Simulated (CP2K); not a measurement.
# C3H9NSi (SMILES C[SiH]1CNC1) at PM3

Aim: the vertical singlet–triplet gap of C3H9NSi at PM3, from 2 runs. 

Program for the calculation: CP2K 2026.2.

3 further runs of the same task are left out: 3 set aside as unsound or not needed.

## (1) The structure to begin with

The species is C3H9NSi (14 atoms), meant as a singlet with charge 0. SMILES: `C[SiH]1CNC1`. The shape comes from a force field and isn't a relaxed structure.

Bond lengths: C1–Si2 1.755 Å, Si2–C3 1.872 Å, C3–N4 1.577 Å, Si2–C5 1.892 Å, N4–C5 1.476 Å, C1–H6 1.100 Å, C1–H7 1.142 Å, C1–H8 1.074 Å, Si2–H9 1.537 Å, C3–H10 1.116 Å, C3–H11 1.055 Å, N4–H12 1.007 Å, C5–H13 1.112 Å, C5–H14 1.098 Å. Some angles: C1–Si2–C3 111.7°, C1–Si2–C5 113.0°, C3–Si2–C5 73.0°, Si2–C3–N4 89.0°, C3–N4–C5 94.2°, Si2–C5–N4 91.3°, C1–Si2–H9 118.3°, C3–Si2–H9 116.7°, C5–Si2–H9 115.9°, Si2–C1–H6 116.4°.

## (2) The energy at PM3

Input file gas.inp:

```
&GLOBAL
 PROJECT gas
 RUN_TYPE ENERGY
 PRINT_LEVEL MEDIUM
&END GLOBAL

&FORCE_EVAL
 METHOD QUICKSTEP
 &DFT
  CHARGE 0
  MULTIPLICITY 1
  &QS
   METHOD PM3
   EPS_DEFAULT 1.0E-10
   &SE
    &COULOMB
     CUTOFF [angstrom] 50
     RC_RANGE [angstrom] 0
    &END COULOMB
    &EXCHANGE
     CUTOFF [angstrom] 50
     RC_RANGE [angstrom] 0
    &END EXCHANGE
   &END SE
  &END QS
  &POISSON
   PERIODIC NONE
   POISSON_SOLVER ANALYTIC
  &END POISSON
  &SCF
   SCF_GUESS ATOMIC
   EPS_SCF 1.0E-06
   MAX_SCF 150
   ADDED_MOS 2
   &DIAGONALIZATION
    ALGORITHM STANDARD
   &END DIAGONALIZATION
   &MIXING
    METHOD DIRECT_P_MIXING
    ALPHA 0.4
   &END MIXING
  &END SCF
  &PRINT
   &MOMENTS
    PERIODIC F
    REFERENCE COM
    MAX_MOMENT 1
   &END MOMENTS
   &MO ON
    ENERGIES T
    OCCUPATION_NUMBERS T
    NDIGITS 6
    &EACH
     QS_SCF 0
    &END EACH
    ADD_LAST NUMERIC
   &END MO
   &HIRSHFELD OFF
   &END HIRSHFELD
  &END PRINT
 &END DFT
 &SUBSYS
  &CELL
   ABC [angstrom] 12.8 12.3 11.6
   PERIODIC NONE
  &END CELL
  &COORD
   C      4.894500     7.160300     5.358750
   Si     6.343300     6.523900     6.118350
   C      6.754100     4.806500     5.497750
   N      8.243800     5.273200     5.275150
   C      7.880900     6.682400     5.027350
   H      4.793400     6.987000     4.277350
   H      4.829100     8.297200     5.444850
   H      3.977200     6.821600     5.803250
   H      6.554400     6.786400     7.617750
   H      6.697600     4.002800     6.270650
   H      6.253100     4.507200     4.618650
   H      8.822800     5.097600     6.080550
   H      7.617600     6.955300     3.982250
   H      8.623200     7.384600     5.429950
  &END COORD
 &END SUBSYS
&END FORCE_EVAL
```

Run with:

```
$ OMP_NUM_THREADS=1 cp2k.psmp -i gas.inp -o gas.out
```

Output (excerpt; [...] marks lines left out):

```text
CP2K| version string:                                       CP2K version 2026.2
[...]
 GLOBAL| Method name                                                        CP2K
[...]
 GLOBAL| Run type                                                         ENERGY
[...]
                             - Atoms:                                         14
[...]
                             - Spherical basis functions:                     29
[...]
 Number of electrons:                                                         30
[...]
     1 P_Mix/Diag. 0.40E+00    0.0     0.86413677       -18.6598646265 -1.87E+01
[...]
    16 DIIS/Diag.  0.23E-06    0.0     0.00000094       -26.7614377801 -2.07E-11
  *** SCF run converged in    16 steps ***
  Core-core repulsion energy [eV]:                           2150.57226051503767
  Core Hamiltonian energy [eV]:                             -1085.77228276924961
  Two-electron integral energy [eV]:                        -3586.03146746686662
  Electronic energy [eV]:                                   -2878.78801650268269
  Total energy [eV]:                                         -728.21575598764525
  Atomic reference energy [eV]:                               728.91768875659022
  Heat of formation [kcal/mol]:                                16.18695547552104
[...]
 SE_DIPOLE| Moment [Debye]          1.11016177      -1.00375468      -1.08372170
 SE_DIPOLE| Derivative [a.u.]       0.00000000       0.00000000       0.00000000
 ENERGY| Total FORCE_EVAL ( QS ) energy [hartree]            -26.761437780099868
[...]
```

It took 1.4 s on 1 thread of Intel Xeon Platinum 8375C at 2.90GHz (Ice Lake), shared host; peak memory 0.18 GiB.

## (3) The triplet, same level

Input file gas.inp:

```
&FORCE_EVAL
    METHOD QS
    &DFT
        MULTIPLICITY 3
        SPIN_POLARIZED T
        &QS
            METHOD PM3
            EPS_DEFAULT 1.0E-10
            &SE
                &COULOMB
                    CUTOFF [angstrom] 50
                    RC_RANGE [angstrom] 0
                &END COULOMB
                &EXCHANGE
                    CUTOFF [angstrom] 50
                    RC_RANGE [angstrom] 0
                &END EXCHANGE
            &END SE
        &END QS
        &POISSON
            PERIODIC NONE
            POISSON_SOLVER ANALYTIC
        &END POISSON
        &SCF
            SCF_GUESS ATOMIC
            EPS_SCF 1.0E-06
            MAX_SCF 80
            ADDED_MOS 4
            &DIAGONALIZATION
                ALGORITHM STANDARD
            &END DIAGONALIZATION
            &MIXING
                METHOD DIRECT_P_MIXING
                ALPHA 0.4
            &END MIXING
        &END SCF
        &PRINT
            &MOMENTS
                PERIODIC F
                REFERENCE COM
                MAX_MOMENT 1
            &END MOMENTS
            &MO ON
                ENERGIES T
                OCCUPATION_NUMBERS T
                NDIGITS 6
                &EACH
                    QS_SCF 0
                &END EACH
                ADD_LAST NUMERIC
            &END MO
            &HIRSHFELD OFF
            &END HIRSHFELD
        &END PRINT
    &END DFT
    &SUBSYS
        &CELL
            ABC 12.8 12.3 11.6
            PERIODIC NONE
        &END CELL
        &COORD
            C      4.894500     7.160300     5.358750
            Si     6.343300     6.523900     6.118350
            C      6.754100     4.806500     5.497750
            N      8.243800     5.273200     5.275150
            C      7.880900     6.682400     5.027350
            H      4.793400     6.987000     4.277350
            H      4.829100     8.297200     5.444850
            H      3.977200     6.821600     5.803250
            H      6.554400     6.786400     7.617750
            H      6.697600     4.002800     6.270650
            H      6.253100     4.507200     4.618650
            H      8.822800     5.097600     6.080550
            H      7.617600     6.955300     3.982250
            H      8.623200     7.384600     5.429950
        &END COORD
    &END SUBSYS
&END FORCE_EVAL
&GLOBAL
    PROJECT gas
    RUN_TYPE ENERGY
    PRINT_LEVEL MEDIUM
&END GLOBAL
```

Run with:

```
$ OMP_NUM_THREADS=1 cp2k.psmp gas.inp > gas.out
```

Output (excerpt; [...] marks lines left out):

```text
CP2K| version string:                                       CP2K version 2026.2
[...]
 GLOBAL| Method name                                                        CP2K
[...]
 GLOBAL| Run type                                                         ENERGY
[...]
                             - Atoms:                                         14
[...]
                             - Spherical basis functions:                     29
[...]
 Number of electrons:                                                         16
[...]
     1 P_Mix/Diag. 0.40E+00    0.0     0.48978300       -18.6598646265 -1.87E+01
[...]
    38 DIIS/Diag.  0.22E-06    0.0     0.00000086       -26.6634122172  2.81E-12
  *** SCF run converged in    38 steps ***
  Core-core repulsion energy [eV]:                           2150.57226051503767
  Core Hamiltonian energy [eV]:                             -1078.92361421987903
  Two-electron integral energy [eV]:                        -3594.39398212453489
  Electronic energy [eV]:                                   -2876.12060528214670
  Total energy [eV]:                                         -725.54834476710880
  Atomic reference energy [eV]:                               728.91768875659022
  Heat of formation [kcal/mol]:                                77.69892438762777
[...]
 SE_DIPOLE| Moment [Debye]         -1.05380805       1.73631749       0.33175833
 SE_DIPOLE| Derivative [a.u.]       0.00000000       0.00000000       0.00000000
 ENERGY| Total FORCE_EVAL ( QS ) energy [hartree]            -26.663412217173793
[...]
```

Run time: 1.6 s. Hardware: 1 thread of Intel Xeon Platinum 8375C at 2.90GHz (Ice Lake), shared host; peak memory 0.19 GiB.

## (4) Outcome

At PM3:

| quantity | value |
| --- | --- |
| singlet: total energy | -26.76144 Eh |
| singlet: dipole moment | 1.85 D |
| singlet: HOMO energy | -8.51 eV |
| singlet: LUMO energy | 0.49 eV |
| singlet: HOMO–LUMO gap | 9.00 eV |
| singlet: heat of formation | 16.2 kcal/mol |
| triplet: total energy | -26.66341 Eh |
| triplet: dipole moment | 2.06 D |
| triplet: HOMO energy (highest over α and β) | -5.83 eV |
| triplet: LUMO energy (lowest over α and β) | -2.01 eV |
| triplet: heat of formation | 77.7 kcal/mol |
| vertical energy of the triplet above the singlet | 2.667 eV |

What this shows: At this shape the triplet lies 2.67 eV (257 kJ/mol) above the singlet.
